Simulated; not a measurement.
**C2H3FGe (SMILES C#[C][GeH2][F]) at revPBE/cc-pVDZ**

Aim: the vertical singlet–triplet gap of C2H3FGe at revPBE/cc-pVDZ, from 2 runs. 

Program for the calculation: unnamed code.

63 further runs of the same task are left out: 63 set aside as unsound or not needed. Runs told in other sessions of the task aren't counted.

**1. Starting point**

C2H3FGe has 7 atoms, charge 0, and is taken as a singlet. SMILES: `C#[C][GeH2][F]`. The coordinates come from a PBE0-D4/def2-TZVP relaxation.

Bond lengths: C1–C2 1.205 Å, C2–Ge3 1.891 Å, Ge3–F4 1.737 Å, C1–H5 1.066 Å, Ge3–H6 1.530 Å, Ge3–H7 1.530 Å. Angles: C1–C2–Ge3 178.5°, C2–Ge3–F4 106.8°, C2–C1–H5 179.5°, C2–Ge3–H6 111.0°, C2–Ge3–H7 111.0°, F4–Ge3–H6 106.5°, F4–Ge3–H7 106.5°, H6–Ge3–H7 114.4°.

**2. A single-point energy at revPBE/cc-pVDZ**

The input, job.yaml:

```yaml
crystal:
  periodic: [false, false, false]
  atoms:
    - {symbol: C, position_ang: [1.589600, -1.011400, 0.749400]}
    - {symbol: C, position_ang: [0.653200, -0.399300, 0.302800]}
    - {symbol: Ge, position_ang: [-0.795200, 0.603200, -0.384600]}
    - {symbol: F, position_ang: [-1.928600, -0.538300, -1.040400]}
    - {symbol: H, position_ang: [2.414700, -1.560800, 1.142300]}
    - {symbol: H, position_ang: [-1.525800, 1.349500, 0.733200]}
    - {symbol: H, position_ang: [-0.346600, 1.489200, -1.548300]}
basis:
  gaussian: {orbitals: cc-pVDZ}
hamiltonian: {xc: {name: revPBE}}
accuracy: high
output: {orbitals: {seedname: orbitals}}
```

Launch:

```
$ dft run job.yaml --threads 1 --pin off --max-ram 2610MiB --events-out events.jsonl --progress --plain --runs-dir runs
```

Standard output:

```text
Warning: RAYON_NUM_THREADS=1 ignored (pool sized by the plan → 1); use --threads N
Functional definition: revPBE
  name "revPBE"
  parameter kappa = 1.245
  parameter beta = 0.06672455060314922
  exchange = pbe_x(kappa = kappa, mu = beta*pi^2/3)
  correlation = pbe_c(beta = beta)
1814 factors; integrals over basis functions are off by at most 4.7e-9 eV
mean field evaluation 1: about -61343.8241 eV, gradient 5.1e1 eV
mean field evaluation 2: about -61331.7060 eV, gradient 9.1e1 eV
mean field evaluation 4: about -61349.6884 eV, gradient 1.3e1 eV
mean field evaluation 8: about -61350.0556 eV, gradient 9.6e-2 eV
mean field evaluation 16: about -61350.0556 eV, gradient 6.1e-6 eV
mean field -61350.05559228 eV, -2254.5729584550 hartree, gradient 8.8e-8 eV, S^2 0.000000; 0 other end points of the search recorded, 0 dependent functions left out
reference -61350.05559633 eV, -2254.5729586039 hartree; 28, 28 occupied and 56, 56 virtual orbitals, 1814 factors
Total energy: -61350.05559633 eV, -2254.5729586039 hartree
```

It took 2.4 s on 1 thread of AMD EPYC 9R45 (Zen 5), shared host; peak memory 0.21 GiB.

**3. The triplet**

The input, input.yaml:

```yaml
crystal:
  periodic: [false, false, false]
  atoms:
    - {symbol: C, position_ang: [1.589600, -1.011400, 0.749400]}
    - {symbol: C, position_ang: [0.653200, -0.399300, 0.302800]}
    - {symbol: Ge, position_ang: [-0.795200, 0.603200, -0.384600]}
    - {symbol: F, position_ang: [-1.928600, -0.538300, -1.040400]}
    - {symbol: H, position_ang: [2.414700, -1.560800, 1.142300]}
    - {symbol: H, position_ang: [-1.525800, 1.349500, 0.733200]}
    - {symbol: H, position_ang: [-0.346600, 1.489200, -1.548300]}
basis:
  gaussian:
    orbitals: cc-pVDZ
magnetization:
  spin_polarized: true
  initial_magnetization: 2
hamiltonian:
  xc: {name: revPBE}
accuracy: high
output: {orbitals: {seedname: orbitals}}
```

Launch:

```
$ dft run input.yaml --threads 1 --pin off --max-ram 2610MiB --events-out events.jsonl --progress --plain --runs-dir runs
```

Standard output, cut to the lines that bear on the results:

```text
Warning: RAYON_NUM_THREADS=1 ignored (pool sized by the plan → 1); use --threads N
[... 6 set-up lines as earlier in the session ...]
1814 factors; integrals over basis functions are off by at most 4.7e-9 eV
mean field evaluation 1: about -61329.8151 eV, gradient 4.6e1 eV
mean field evaluation 2: about -61142.8752 eV, gradient 1.4e2 eV
mean field evaluation 4: about -61342.8832 eV, gradient 1.9e1 eV
mean field evaluation 8: about -61344.9048 eV, gradient 3.3e-1 eV
mean field evaluation 16: about -61344.9000 eV, gradient 9.5e-5 eV
mean field evaluation 32: about -61336.6515 eV, gradient 3.2e1 eV
mean field evaluation 64: about -61344.7426 eV, gradient 3.4e0 eV
mean field -61344.90000672 eV, -2254.3834941804 hartree, gradient 7.2e-8 eV, S^2 2.005364; 6 other end points of the search recorded, 0 dependent functions left out
reference -61344.90001098 eV, -2254.3834943370 hartree; 29, 27 occupied and 55, 57 virtual orbitals, 1814 factors
Total energy: -61344.90001098 eV, -2254.3834943370 hartree
```

Wall time 11 s (1 thread of AMD EPYC 9R45 (Zen 5), shared host); peak memory 0.28 GiB.

**4. Outcome**

At revPBE/cc-pVDZ:

| quantity | value |
| --- | --- |
| singlet: total energy | -2254.57296 Eh |
| singlet: HOMO energy | -7.08 eV |
| singlet: LUMO energy | -1.39 eV |
| singlet: HOMO–LUMO gap | 5.69 eV |
| triplet: total energy | -2254.38349 Eh |
| triplet: HOMO energy (highest over α and β) | -2.57 eV |
| triplet: ⟨S²⟩ | 2.005 |
| vertical energy of the triplet above the singlet | 5.156 eV |

At this shape the triplet lies 5.16 eV (119 kcal/mol) above the singlet.
